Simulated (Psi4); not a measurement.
# SnNH4F (SMILES [NH2][SnH2][F]): BHLYP/def2-SVP (core potential)

What is the vertical ionisation energy of SnNH4F at BHLYP/def2-SVP (core potential)? 

The results are computed with Psi4 1.11.

1 further run of the same task is left out (set aside as unsound or not needed).

### Step 1. Starting point

SnNH4F has 7 atoms, charge 0, and is taken as a singlet. As SMILES, `[NH2][SnH2][F]`. The coordinates come from a PBE0-D4/def2-TZVP relaxation. This is one conformer, not always the lowest.

Bond lengths: N1–Sn2 1.995 Å, Sn2–F3 1.926 Å, N1–H4 1.008 Å, N1–H5 1.008 Å, Sn2–H6 1.699 Å, Sn2–H7 1.699 Å. Angles: N1–Sn2–F3 105.2°, N1–Sn2–H6 111.6°, N1–Sn2–H7 111.8°, F3–Sn2–H6 103.8°, F3–Sn2–H7 103.8°, Sn2–N1–H4 117.7°, Sn2–N1–H5 117.8°, H6–Sn2–H7 119.0°, H4–N1–H5 110.3°.

### Step 2. Energy and forces at BHLYP/def2-SVP (core potential)

Input file job.py:

```python
import psi4

psi4.set_memory('2200 MB')
psi4.set_num_threads(1)
psi4.set_output_file('psi4.out', False)

geom = psi4.geometry("""
0 1
N     -1.55826816     0.16686282    -1.78201174
Sn     0.94051669    -0.12302117     1.02593231
F      0.44200694    -3.45347449     2.40448752
H     -2.99370413     1.40104295    -1.56771679
H     -0.88722642     0.23716063    -3.56345655
H      0.21372802     1.83511304     3.46537977
H      3.95878726    -0.19237412    -0.06916398
units bohr
symmetry c1
no_reorient
no_com
""")

options = {'basis': 'def2-SVP', 'reference': 'rks', 'puream': True, 'e_convergence': 1e-09, 'd_convergence': 1e-08, 'scf_type': 'pk', 'dft_radial_points': 99, 'dft_spherical_points': 590}
psi4.set_options(options)

E, wfn = psi4.gradient("bhhlyp", return_wfn=True)
psi4.oeprop(wfn, "DIPOLE", "MAYER_INDICES", "WIBERG_LOWDIN_INDICES")
print('gradient / Eh bohr^-1')
print(E.np.round(6))
print(f'energy = {wfn.energy():.10f} Eh')
```

On the command line:

```console
$ python job.py
```

psi4.out:

```text
[...]
    !!!  WARNING: ECP capability is in beta. Please check occupations closely.  !!!
[...]
  Running in c1 symmetry.
[...]
  Nuclear repulsion =  145.283382864976971
[...]
  Multiplicity = 1
[...]
  Nalpha       = 21
  Nbeta        = 21
[...]
    Number of basis functions: 74
[...]
   @RKS iter   1:  -370.77721323350937   -1.77319e+00   1.06094e-02 ADIIS/DIIS
[...]
   @RKS iter  11:  -371.03405424757852   -1.36424e-12   2.57515e-09 DIIS
[...]
    Orbital Energies [Eh]
    ---------------------
    Doubly Occupied:
       1A    -25.224816     2A    -14.792296     3A     -5.420516
       4A     -3.705963     5A     -3.704345     6A     -3.703832
       7A     -1.249651     8A     -1.175368     9A     -1.170509
      10A     -1.166774    11A     -1.165968    12A     -1.145034
      13A     -0.934540    14A     -0.596395    15A     -0.556047
      16A     -0.462602    17A     -0.454390    18A     -0.452416
      19A     -0.413863    20A     -0.387478    21A     -0.323843
[...]
  @RKS Final Energy:  -371.03405424757852
   => Energetics <=
    Nuclear Repulsion Energy =            145.2833828649769714
    One-Electron Energy =                -882.5048606972560492
    Two-Electron Energy =                 385.4319937765756663
    DFT Exchange-Correlation Energy =     -19.2445701918751091
    Empirical Dispersion Energy =           0.0000000000000000
    VV10 Nonlocal Energy =                  0.0000000000000000
    Total Energy =                       -371.0340542475785242
[...]
  -Total Gradient:
     Atom            X                  Y                   Z
    ------   -----------------  -----------------  -----------------
       1        0.001294526888    -0.003294554792     0.003149079757
       2       -0.002577502629    -0.001296417423    -0.001983216235
       3        0.000232725767     0.004193766989    -0.002166507594
       4        0.000346435101     0.000968517201     0.000615609227
       5        0.001003791505     0.000566492309     0.000044662646
       6       -0.000620642292    -0.000297178955     0.000569945703
       7        0.000293112091    -0.000794216540    -0.000287254633
[...]
 Multipole Moments:
 ------------------------------------------------------------------------------------
     Multipole            Electronic (a.u.)      Nuclear  (a.u.)        Total (a.u.)
 ------------------------------------------------------------------------------------
 L = 1.  Multiply by 2.5417464519 to convert [e a0] to [Debye]
 Dipole X            :        -13.8559862           14.0531373            0.1971511
 Dipole Y            :         30.7789252          -29.3387539            1.4401713
 Dipole Z            :        -30.6215712           30.0018588           -0.6197124
 Magnitude           :                                                    1.5801916
[...]
```

Standard output:

```text
gradient / Eh bohr^-1
[[ 1.295e-03 -3.295e-03  3.149e-03]
 [-2.578e-03 -1.296e-03 -1.983e-03]
 [ 2.330e-04  4.194e-03 -2.167e-03]
 [ 3.460e-04  9.690e-04  6.160e-04]
 [ 1.004e-03  5.660e-04  4.500e-05]
 [-6.210e-04 -2.970e-04  5.700e-04]
 [ 2.930e-04 -7.940e-04 -2.870e-04]]
energy = -371.0340542476 Eh
```

Wall time 13 s (1 thread of Intel Xeon Platinum 8488C (Sapphire Rapids), shared host); peak memory 0.96 GiB.

### Step 3. The doublet cation, same level

Input file input.json:

```json
{
 "schema_name": "qcschema_input",
 "schema_version": 1,
 "molecule": {
  "schema_name": "qcschema_molecule",
  "schema_version": 2,
  "symbols": ["N", "Sn", "F", "H", "H", "H", "H"],
  "geometry": [-1.55826816, 0.16686282, -1.78201174, 0.94051669, -0.12302117, 1.02593231, 0.44200694, -3.45347449, 2.40448752, -2.99370413, 1.40104295, -1.56771679, -0.88722642, 0.23716063, -3.56345655, 0.21372802, 1.83511304, 3.46537977, 3.95878726, -0.19237412, -0.06916398],
  "molecular_charge": 1,
  "molecular_multiplicity": 2,
  "fix_symmetry": "c1"
 },
 "driver": "gradient",
 "model": {
  "method": "bhhlyp",
  "basis": "def2-SVP"
 },
 "keywords": {
  "reference": "uks",
  "puream": true,
  "e_convergence": 1e-09,
  "d_convergence": 1e-08,
  "scf_type": "pk",
  "dft_radial_points": 99,
  "dft_spherical_points": 590,
  "maxiter": 100,
  "scf_properties": ["MULLIKEN_CHARGES", "WIBERG_LOWDIN_INDICES", "DIPOLE"]
 }
}
```

On the command line:

```console
$ psi4 --qcschema input.json -n 1 --memory 2200MB
```

stdout, cut to the lines that bear on the results:

```text
[...]
    !!!  WARNING: ECP capability is in beta. Please check occupations closely.  !!!
[...]
  Running in c1 symmetry.
[...]
  Nuclear repulsion =  145.283382864976971
[...]
  Multiplicity = 2
[...]
  Nalpha       = 21
  Nbeta        = 20
[...]
    Number of basis functions: 74
[...]
   @UKS iter   1:  -370.31846859012740   -1.23023e+00   1.03791e-02 DIIS/ADIIS
[...]
   @UKS iter  18:  -370.67748641149439   -2.50111e-12   3.76075e-09 DIIS
[...]
   @S^2 Observed:                7.548632440E-01
[...]
  @UKS Final Energy:  -370.67748641149439
   => Energetics <=
    Nuclear Repulsion Energy =            145.2833828649769714
    One-Electron Energy =                -872.0683760255333254
    Two-Electron Energy =                 375.1785692612084517
    DFT Exchange-Correlation Energy =     -19.0710625121464616
    Empirical Dispersion Energy =           0.0000000000000000
    VV10 Nonlocal Energy =                  0.0000000000000000
    Total Energy =                       -370.6774864114943853
[...]
 Multipole Moments:
[...]
  Mulliken Charges: (a.u.)
   Center  Symbol    Alpha    Beta     Spin     Total
       1     N     4.06417  3.01340  1.05077 -0.07758
       2    SN    10.48078 10.52048 -0.03971  0.99874
       3     F     4.72608  4.70849  0.01759 -0.43457
       4     H     0.36061  0.39431 -0.03370  0.24509
       5     H     0.36064  0.39431 -0.03368  0.24505
       6     H     0.50364  0.48495  0.01869  0.01141
       7     H     0.50408  0.48405  0.02003  0.01186
   Total alpha = 21.00000, Total beta = 20.00000, Total charge =  1.00000
  Wiberg Bond Indices using Orthogonal Lowdin Orbitals:
[...]
  -Total Gradient:
     Atom            X                  Y                   Z
    ------   -----------------  -----------------  -----------------
       1        0.020487351467    -0.018356031213     0.032314701735
       2       -0.062853329958     0.025173707798    -0.081139848259
       3        0.004249291687    -0.008950272673     0.009615636081
       4        0.020814390096    -0.001760558510     0.002453788948
       5        0.003121803159     0.008028260200     0.019304241762
       6        0.006549954445    -0.001747867173     0.009148738660
       7        0.007602033422    -0.002339413300     0.008243174496
[...]
```

The result, in JSON:

```text
{
 "driver": "gradient",
 "model": {
  "method": "bhhlyp",
  "basis": "def2-SVP"
 },
 "success": true,
 "return_result": [0.020487351466673156, -0.01835603121285098, 0.032314701735392484, -0.06285332995772121, 0.025173707798195465, -0.08113984825920781, 0.004249291687191275, -0.008950272673486304, 0.009615636081187845, 0.020814390095581198, -0.0017605585096454046, 0.0024537889481411335, 0.003121803159487152, 0.008028260200435688, 0.019304241761560315, 0.006549954444865204, -0.0017478671727661557, 0.009148738660318206, 0.007602033421571244, -0.002339413300173023, 0.008243174496093221],
 "properties": {
  "calcinfo_nbasis": 74,
  "calcinfo_nmo": 74,
  "calcinfo_nalpha": 21,
  "calcinfo_nbeta": 20,
  "calcinfo_natom": 7,
  "nuclear_repulsion_energy": 145.28338286497697,
  "return_energy": -370.6774864114944,
  "return_gradient": [0.020487351466673156, -0.01835603121285098, 0.032314701735392484, -0.06285332995772121, 0.025173707798195465, -0.08113984825920781, 0.004249291687191275, -0.008950272673486304, 0.009615636081187845, 0.020814390095581198, -0.0017605585096454046, 0.0024537889481411335, 0.003121803159487152, 0.008028260200435688, 0.019304241761560315, 0.006549954444865204, -0.0017478671727661557, 0.009148738660318206, 0.007602033421571244, -0.002339413300173023, 0.008243174496093221],
  "scf_one_electron_energy": -872.0683760255333,
  "scf_two_electron_energy": 375.17856926120845,
  "scf_xc_energy": -19.07106251214646,
  "scf_dipole_moment": [-1.1197257224971153, 1.9701107783472978, -2.3170081462600747],
  "scf_total_energy": -370.6774864114944,
  "scf_total_gradient": [0.020487351466673156, -0.01835603121285098, 0.032314701735392484, -0.06285332995772121, 0.025173707798195465, -0.08113984825920781, 0.004249291687191275, -0.008950272673486304, 0.009615636081187845, 0.020814390095581198, -0.0017605585096454046, 0.0024537889481411335, 0.003121803159487152, 0.008028260200435688, 0.019304241761560315, 0.006549954444865204, -0.0017478671727661557, 0.009148738660318206, 0.007602033421571244, -0.002339413300173023, 0.008243174496093221],
  "scf_iterations": 18
 }
}
```

Run time: 24 s. Hardware: 1 thread of Intel Xeon Platinum 8488C (Sapphire Rapids), shared host; peak memory 0.96 GiB.

### Step 4. Summary of results

Level: BHLYP/def2-SVP (core potential).

| quantity | value |
| --- | --- |
| singlet SnNH4F: total energy | -371.03405 Eh |
| singlet SnNH4F: dipole moment | 4.02 D |
| singlet SnNH4F: HOMO energy | -8.81 eV |
| singlet SnNH4F: LUMO energy | 0.98 eV |
| singlet SnNH4F: HOMO–LUMO gap | 9.80 eV |
| singlet SnNH4F: largest force on an atom | 0.244 eV/Å |
| doublet cation: total energy | -370.67749 Eh |
| doublet cation: HOMO energy (highest over α and β) | -15.89 eV |
| doublet cation: LUMO energy (lowest over α and β) | -10.76 eV |
| doublet cation: ⟨S²⟩ | 0.755 |
| doublet cation: largest force on an atom | 5.434 eV/Å |
| vertical ionisation energy (to the doublet cation) | 9.703 eV |

**Reading.** The vertical ionisation energy comes to 9.70 eV (224 kcal/mol). −ε(HOMO) before ionisation, 8.81 eV, is 0.89 eV below this ionisation energy.
